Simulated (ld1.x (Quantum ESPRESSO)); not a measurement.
**Pseudopotential generation for silver: PAW, PBEsol**

Aim: build the potential from the settings below, then test how well it stands in for the atom: other configurations, scattering, ghost states and the plane-wave cutoff that it needs.

Program: ld1.x (Quantum ESPRESSO) 7.5. Reference atom: PBEsol, scalar-relativistic, spherical and spin-unpolarised. All values are calculated.

### 1 Settings

Typed settings, in words:

```
element                 : silver (Ag, Z = 47)
type                    : PAW
frozen core             : [Ar] 3d10
valence charge          : 19
reference configuration : 4s2 4p6 4d10 5s0 5p0 (charge +1)
partial waves           : 4s (bound): rcut 1.20, rcutus 1.65 bohr; 5s (bound, empty): rcut 1.20, rcutus 1.65 bohr; 4p (bound): rcut 1.35, rcutus 1.55 bohr; 5p (bound, empty): rcut 1.35, rcutus 1.55 bohr; 4d (bound): rcut 1.45, rcutus 1.95 bohr; 4d channel at -0.7 Ry: rcut 1.45, rcutus 1.95 bohr
local potential         : all-electron potential smoothed inside 1.60 bohr (lloc = -2)
core correction         : Bessel-smoothed model core inside 1.05 bohr
augmentation charge     : PSQ, inside the norm-conserving radii
```

### 2 Generation

Ag.in reads:

```
 &input
   title='Ag', zed=47., rel=1, dft='PBESOL', iswitch=3,
   config='[Kr] 4d10 5s0 5p0',
   nld=3, rlderiv=2.15, eminld=-10.0, emaxld=5.0, deld=0.04
 /
 &inputp
   pseudotype=3, lpaw=.true., tm=.true., lloc=-2, rcloc=1.60,
   nlcc=.true., new_core_ps=.true., rcore=1.05,
   which_augfun='PSQ', rmatch_augfun_nc=.true.,
   file_pseudopw='Ag.UPF', file_wfcaegen='ae.wfc', file_wfcncgen='nc.wfc', file_beta='beta', file_chi='chi', file_wfcusgen='us.wfc'
 /
6
4S  1  0   2.00   0.00  1.20  1.65  0.0
5S  2  0   0.00   0.00  1.20  1.65  0.0
4P  2  1   6.00   0.00  1.35  1.55  0.0
5P  3  1   0.00   0.00  1.35  1.55  0.0
4D  3  2  10.00   0.00  1.45  1.95  0.0
4D  3  2   0.00  -0.70  1.45  1.95  0.0
 &test
   configts(1)='4s2 4p6 4d10 5s0 5p0'
 /
```

The run is started by

```bash
$ ld1.x < Ag.in > Ag.out
```

Output in Ag.out (without the banner and most projector matrices):

```text
     Program LD1 v.7.5
     --------------------------- All-electron run ----------------------------

     Ag
     scalar relativistic calculation

     atomic number is 47.00
     dft =PBESOL   lsd =0 sic =0 latt =0  beta=0.20 tr2=1.0E-14
     Exchange-correlation= PBESOL
                           (   1   4  10   8   0   0   0)
     mesh =1237 r(mesh) =  99.46963 a.u. xmin = -7.00 dx = 0.01250
     1 Ry =  13.60569312 eV, c = 137.03599908

     n l     nl                  e(Ry)          e(Ha)          e(eV)
     1 0     1S 1( 2.00)     -1861.3150      -930.6575    -25324.4804
     2 0     2S 1( 2.00)      -274.5735      -137.2868     -3735.7631
     2 1     2P 1( 6.00)      -246.3907      -123.1954     -3352.3163
     3 0     3S 1( 2.00)       -50.8053       -25.4026      -691.2407
     3 1     3P 1( 6.00)       -41.5501       -20.7751      -565.3183
     4 0     4S 1( 2.00)        -7.5838        -3.7919      -103.1833
     4 1     4P 1( 6.00)        -4.9070        -2.4535       -66.7628
     3 2     3D 1(10.00)       -26.9435       -13.4718      -366.5851
     4 2     4D 1(10.00)        -1.1497        -0.5748       -15.6424
     5 0     5S 1( 0.00)        -0.8256        -0.4128       -11.2327
     5 1     5P 1( 0.00)        -0.4534        -0.2267        -6.1690

     final scf error:  8.7E-15 reached in  26 iterations

     Etot =  -10626.440783 Ry,   -5313.220392 Ha, -144580.092288 eV

     Ekin =   11038.988257 Ry,    5519.494128 Ha,  150193.086607 eV
     Encl =  -25664.579561 Ry,  -12832.289781 Ha, -349184.393638 eV
     Eh   =    4291.867747 Ry,    2145.933874 Ha,   58393.835494 eV
     Exc  =    -292.717226 Ry,    -146.358613 Ha,   -3982.620750 eV

     normalization and overlap integrals

     s(1S/1S) =  1.000000  <r> =   0.0311  <r2> =    0.0013  r(max) =   0.0202
     s(2S/2S) =  1.000000  <r> =   0.1350  <r2> =    0.0215  r(max) =   0.1136
     s(2P/2P) =  1.000000  <r> =   0.1177  <r2> =    0.0169  r(max) =   0.0907
     s(3S/3S) =  1.000000  <r> =   0.3688  <r2> =    0.1556  r(max) =   0.3328
     s(3P/3P) =  1.000000  <r> =   0.3678  <r2> =    0.1571  r(max) =   0.3246
     s(4S/4S) =  1.000000  <r> =   0.9124  <r2> =    0.9442  r(max) =   0.8186
     s(4P/4P) =  1.000000  <r> =   1.0017  <r2> =    1.1517  r(max) =   0.8714
     s(3D/3D) =  1.000000  <r> =   0.3459  <r2> =    0.1426  r(max) =   0.2725
     s(4D/4D) =  1.000000  <r> =   1.3866  <r2> =    2.3550  r(max) =   1.0381
     s(5S/5S) =  1.000000  <r> =   2.8078  <r2> =    8.9956  r(max) =   2.3687
     s(5P/5P) =  1.000000  <r> =   3.7108  <r2> =   15.8534  r(max) =   3.0415

     ------------------------ End of All-electron run ------------------------

     --------------------- Generating PAW atomic setup --------------------

      Generating local potential from pseudized AE potential:
      Matching radius rcloc =   1.6000
      Enforcing V''(0)=0 (lloc=-2)

      Local pseudo, rcloc= 1.608 Estimated cut-off energy=    12.57 Ry

      Computing core charge for nlcc:

       r > 1.05 : true rho core
      Core charge pseudized with two Bessel functions
      Integrated core pseudo-charge :   1.27
      Wfc-us  4S rcutus= 1.648  Estimated cut-off energy=    20.82 Ry
      Wfc-us  5S rcutus= 1.648  Estimated cut-off energy=    42.47 Ry
      Wfc-us  4P rcutus= 1.568  Estimated cut-off energy=    34.59 Ry
      Wfc-us  5P rcutus= 1.568  Estimated cut-off energy=    63.68 Ry
      Wfc-us  4D rcutus= 1.964  Estimated cut-off energy=    30.52 Ry
      Wfc-us  4D rcutus= 1.964  Estimated cut-off energy=    34.95 Ry

     Required augmentation: PSQ   radius:    1.950000

     Q pseudized with Bessel functions
     Expected ecutrho=     191.4850 due to l1=  2   l2=  2

     Estimated PAW energy = -551.525913 Ryd

     The PAW screened D coefficients
    -1.77676     1.03679     0.00000     0.00000     0.00000     0.00000
     1.03679     0.12667     0.00000     0.00000     0.00000     0.00000
     0.00000     0.00000    -3.71608    -0.72360     0.00000     0.00000
     0.00000     0.00000    -0.72360    -0.57057     0.00000     0.00000
     0.00000     0.00000     0.00000     0.00000    -1.40977    -0.78986
     0.00000     0.00000     0.00000     0.00000    -0.78986    -0.44151

     The PAW descreened D coefficients (US)
    -3.54961    -2.01780     0.00000     0.00000     0.00000     0.00000
    -2.01780   105.52995     0.00000     0.00000     0.00000     0.00000
     0.00000     0.00000    -2.34765    -1.48053     0.00000     0.00000
     0.00000     0.00000    -1.48053    -1.26128     0.00000     0.00000
     0.00000     0.00000     0.00000     0.00000     1.09745     0.72109
     0.00000     0.00000     0.00000     0.00000     0.72109     0.46841

     ------------------- End of pseudopotential generation -------------------

     [... the all-electron block is printed once more ...]


     Computing logarithmic derivative in   2.15679
     Computing logarithmic derivative in   2.15679
     Computing the partial wave expansion
     R is outside the sphere for l=    0 j= 0.00
     R is outside the sphere for l=    0 j= 0.00
     R is outside the sphere for l=    1 j= 0.00
     R is outside the sphere for l=    1 j= 0.00
     R is outside the sphere for l=    2 j= 0.00
     R is outside the sphere for l=    2 j= 0.00

     ---------------------- Testing the pseudopotential ----------------------

     Ag
     scalar relativistic calculation

     atomic number is 47.00   valence charge is 19.00
     dft = SLA  PW   PSX  PSC   lsd =0 sic =0 latt =0  beta=0.20 tr2=1.0E-14
     mesh =1237 r(mesh) =  99.46963 xmin = -7.00 dx = 0.01250

     n l     nl             e AE (Ry)        e PS (Ry)    De AE-PS (Ry)
     1 0     4S   1( 2.00)       -7.58383       -7.58383       -0.00000
     2 1     4P   1( 6.00)       -4.90698       -4.90698        0.00000
     3 2     4D   1(10.00)       -1.14970       -1.14970        0.00000
     2 0     5S   1( 0.00)       -0.82558       -0.82559        0.00000
     3 1     5P   1( 0.00)       -0.45342       -0.45341       -0.00000

     eps = 8.9E-15  iter = 11

     Etot =  -10626.440783 Ry,   -5313.220392 Ha, -144580.092288 eV
     Etotps =  -551.525914 Ry,    -275.762957 Ha,   -7503.892340 eV

     Ekin =     393.155353 Ry,     196.577677 Ha,    5349.151086 eV
     Encl =    -898.434710 Ry,    -449.217355 Ha,  -12223.826956 eV
     Ehrt =     246.470666 Ry,     123.235333 Ha,    3353.404241 eV
     Ecxc =    -292.717223 Ry,    -146.358612 Ha,   -3982.620710 eV
     (Ecc =      -1.809229 Ry,      -0.904614 Ha,     -24.615810 eV)

     ---------------------- End of pseudopotential test ----------------------
```

Wall time 1.1 s (1 thread of Neoverse-V1, shared host). This counts the later configuration tests of the new file too.

All-electron and pseudo partial waves u(r) = r·R(r), from the program's wave files:

```tsv
r (bohr)	4s AE	4s PS	5s AE	5s PS
0.098	0.4360	0.2670	0.1273	0.2427
0.195	-0.3488	0.5174	-0.1051	0.4588
0.292	-0.6746	0.7413	-0.1923	0.6302
0.390	-0.2924	0.9300	-0.0662	0.7431
0.488	0.3001	1.0729	0.1140	0.7882
0.585	0.7888	1.1649	0.2468	0.7672
0.682	1.0889	1.2068	0.3052	0.6891
0.780	1.2142	1.2011	0.2948	0.5663
0.878	1.2090	1.1530	0.2337	0.4162
0.975	1.1256	1.0718	0.1429	0.2571
1.072	1.0024	0.9668	0.0377	0.1016
1.170	0.8645	0.8469	-0.0718	-0.0419
1.268	0.7289	0.7231	-0.1771	-0.1669
1.365	0.6058	0.6051	-0.2730	-0.2712
1.463	0.4963	0.4967	-0.3591	-0.3595
1.560	0.4036	0.4037	-0.4330	-0.4331
1.658	0.3250	0.3250	-0.4959	-0.4959
1.755	0.2606	0.2606	-0.5473	-0.5473
1.852	0.2081	0.2081	-0.5883	-0.5883
1.950	0.1651	0.1651	-0.6203	-0.6203
2.047	0.1308	0.1308	-0.6436	-0.6436
2.145	0.1031	0.1031	-0.6595	-0.6595
2.242	0.0813	0.0813	-0.6686	-0.6686
2.340	0.0638	0.0638	-0.6721	-0.6721
2.438	0.0500	0.0500	-0.6705	-0.6705
2.535	0.0392	0.0392	-0.6647	-0.6647
```

### 3 Transferability test

Ag.test.in reads:

```
 &input
   title='Ag', zed=47., rel=1, dft='PBESOL', iswitch=2,
   config='[Kr] 4d10 5s0 5p0'
 /
 &test
   file_pseudo='Ag.UPF', nconf=8,
   configts(1)='4s2 4p6 4d10 5s0 5p0',
   configts(2)='4s2 4p6 4d10 5s1 5p0',
   configts(3)='4s2 4p6 4d9 5s0 5p0',
   configts(4)='4s2 4p6 4d8 5s0 5p0',
   configts(5)='4s2 4p5 4d10 5s1 5p0',
   configts(6)='4s2 4p6 4d10 5s0 5p1',
   configts(7)='4s2 4p6 4d10 5s0.5 5p0',
   configts(8)='4s2 4p6 4d9 5s1 5p0'
 /
```

The run is started by

```bash
$ ld1.x < Ag.test.in > Ag.test.out
```

Ag.test.out, the pseudopotential blocks:

```text
     ---------------------- Testing the pseudopotential ----------------------

     Ag
     scalar relativistic calculation

     atomic number is 47.00   valence charge is 19.00
     dft =SLA  PW   PSX  PSC   lsd =0 sic =0 latt =0  beta=0.20 tr2=1.0E-14
     mesh =1237 r(mesh) =  99.46963 xmin = -7.00 dx = 0.01250

     n l     nl             e AE (Ry)        e PS (Ry)    De AE-PS (Ry)
     1 0     4S   1( 2.00)       -7.58383       -7.58383       -0.00000
     2 1     4P   1( 6.00)       -4.90698       -4.90698        0.00000
     3 2     4D   1(10.00)       -1.14970       -1.14970        0.00000
     2 0     5S   1( 0.00)       -0.82558       -0.82559        0.00000
     3 1     5P   1( 0.00)       -0.45342       -0.45341       -0.00000

     eps = 5.9E-15  iter = 14

     Etot =  -10626.440783 Ry,   -5313.220392 Ha, -144580.092288 eV
     Etotps =  -551.525913 Ry,    -275.762957 Ha,   -7503.892322 eV

     Ekin =     393.155355 Ry,     196.577677 Ha,    5349.151106 eV
     Encl =    -898.434710 Ry,    -449.217355 Ha,  -12223.826953 eV
     Ehrt =     246.470665 Ry,     123.235333 Ha,    3353.404235 eV
     Ecxc =    -292.717223 Ry,    -146.358612 Ha,   -3982.620709 eV
     (Ecc =      -1.809229 Ry,      -0.904614 Ha,     -24.615810 eV)

     ---------------------- End of pseudopotential test ----------------------
```

7 tests gave no usable energy difference (4s2 4p6 4d10 5s1 5p0; 4s2 4p6 4d9 5s0 5p0; 4s2 4p6 4d8 5s0 5p0; 4s2 4p5 4d10 5s1 5p0; others); the test run stopped with "negative rho".

### 4 Does it scatter like the atom?

Taken from the files of the generation run. The phase is arctan(r·u′/u) with u = r·R, unwrapped, with energies in Ry. A pole is an energy at which the radial function vanishes at the test radius. The pseudo phase is shifted by a multiple of π to meet the all-electron one at the reference energy. Levels narrower than the energy grid can be missing from the poles. The last column is the largest difference on the grid between −1 and +1 Ry.

| channel | radius (bohr) | reference (Ry) | poles AE | poles PS | window around the reference with phases within 0.05 rad (Ry) | largest difference near zero (rad) |
| --- | --- | --- | --- | --- | --- | --- |
| s | 2.16 | -0.83 | -7.53, 3.65 | -7.53, 3.62 | the whole range | 0.001 |
| p | 2.16 | -0.45 | -4.78 | -4.78 | the whole range | 0.002 |
| d | 2.16 | -1.15 | -0.58 | -0.58 | the whole range | 0.000 |

Phases (rad) along the scan:

```tsv
E (Ry)	p AE	p PS	d AE	d PS
-10.00	1.410	1.410	1.420	1.420
-9.52	1.405	1.405	1.416	1.416
-9.04	1.399	1.399	1.411	1.411
-8.56	1.392	1.392	1.407	1.407
-8.08	1.385	1.385	1.401	1.401
-7.60	1.376	1.376	1.395	1.395
-7.12	1.365	1.365	1.389	1.389
-6.64	1.350	1.350	1.381	1.381
-6.16	1.328	1.328	1.373	1.373
-5.68	1.284	1.284	1.363	1.363
-5.20	1.064	1.063	1.352	1.352
-4.72	-1.615	-1.615	1.338	1.338
-4.24	-1.740	-1.740	1.321	1.321
-3.76	-1.783	-1.783	1.298	1.298
-3.28	-1.815	-1.815	1.268	1.268
-2.80	-1.846	-1.846	1.220	1.220
-2.32	-1.882	-1.883	1.134	1.133
-1.84	-1.928	-1.928	0.904	0.903
-1.36	-1.989	-1.989	-0.349	-0.349
-0.88	-2.079	-2.079	-1.415	-1.415
-0.40	-2.223	-2.223	-1.627	-1.627
0.08	-2.485	-2.485	-1.724	-1.725
0.56	-2.975	-2.976	-1.797	-1.797
1.04	-3.625	-3.627	-1.869	-1.870
1.52	-4.071	-4.073	-1.959	-1.959
2.00	-4.307	-4.309	-2.090	-2.089
2.48	-4.440	-4.442	-2.317	-2.314
2.96	-4.524	-4.527	-2.762	-2.751
3.44	-4.583	-4.585	-3.464	-3.442
3.92	-4.626	-4.629	-3.997	-3.978
4.40	-4.660	-4.663	-4.266	-4.252
4.88	-4.689	-4.692	-4.411	-4.400
```

### 5 Cutoff and ghost test in a Bessel basis

This step uses the generator's waves and projectors in a separate script. Basis: spherical Bessel functions vanishing at 20 bohr, q² up to the cutoff; potential fixed at the reference.

All-electron valence levels (Ry): 4s -7.5838, 5s -0.8256, 4p -4.9070, 5p -0.4534, 4d -1.1497. The lowest levels of each channel (Ry) by cutoff; the last column sums, over occupied levels, occupation times the distance from the level at 400 Ry. A positive value at high cutoff is not a bound level.

```tsv
cutoff (Ry)	s #1	s #2	p #1	p #2	d #1	f #1	Σ f·Δε (mRy)
8	-7.2873	-0.6928	-3.7782	-0.3501	-0.4903	-0.0460	13959.7
12	-7.5142	-0.7412	-4.4761	-0.3887	-0.8634	-0.0460	5588.0
21	-7.5821	-0.7921	-4.8584	-0.4195	-1.1369	-0.0460	422.9
30	-7.5831	-0.8179	-4.9034	-0.4333	-1.1491	-0.0460	29.2
40	-7.5837	-0.8252	-4.9061	-0.4455	-1.1495	-0.0460	8.1
50	-7.5838	-0.8253	-4.9065	-0.4525	-1.1497	-0.0460	3.6
70	-7.5838	-0.8256	-4.9069	-0.4532	-1.1497	-0.0460	0.8
90	-7.5838	-0.8256	-4.9070	-0.4534	-1.1497	-0.0460	0.3
400	-7.5838	-0.8256	-4.9070	-0.4534	-1.1497	-0.0460	0.0
```

The sum stays within 10 mRy from 40 Ry and within 1 mRy from 70 Ry. The sum leaves out empty levels, which can need more. Ghost test: no level below the all-electron spectrum of its channel (s, p, d, f tested).

### 6 Outcome

| quantity | value |
| --- | --- |
| cutoffs for 10 and 1 mRy, occupied levels | 40 Ry and 70 Ry |
| bound ghosts | none found |
| configuration tests | no usable energy difference |
| largest phase difference near zero energy, channels read | 0.002 rad |
| lowest eigenvalue of the overlap (Bessel basis) | 0.073 (s) |
| density cutoff estimated by the generator | 191 Ry |

**Reading.** The test run broke off, so later configurations gave nothing; no test gave an energy difference. The potential is of middling hardness: the looser tolerance needs 40 Ry. The slowest occupied level is 4p: taken alone it needs 40 Ry to come within 1 mRy, against 30 Ry for 4d. It is free of bound ghosts as far as tested. Near zero energy the phases of the channels with partial waves agree within 0.002 rad. All of this concerns the isolated atom, not yet a solid.
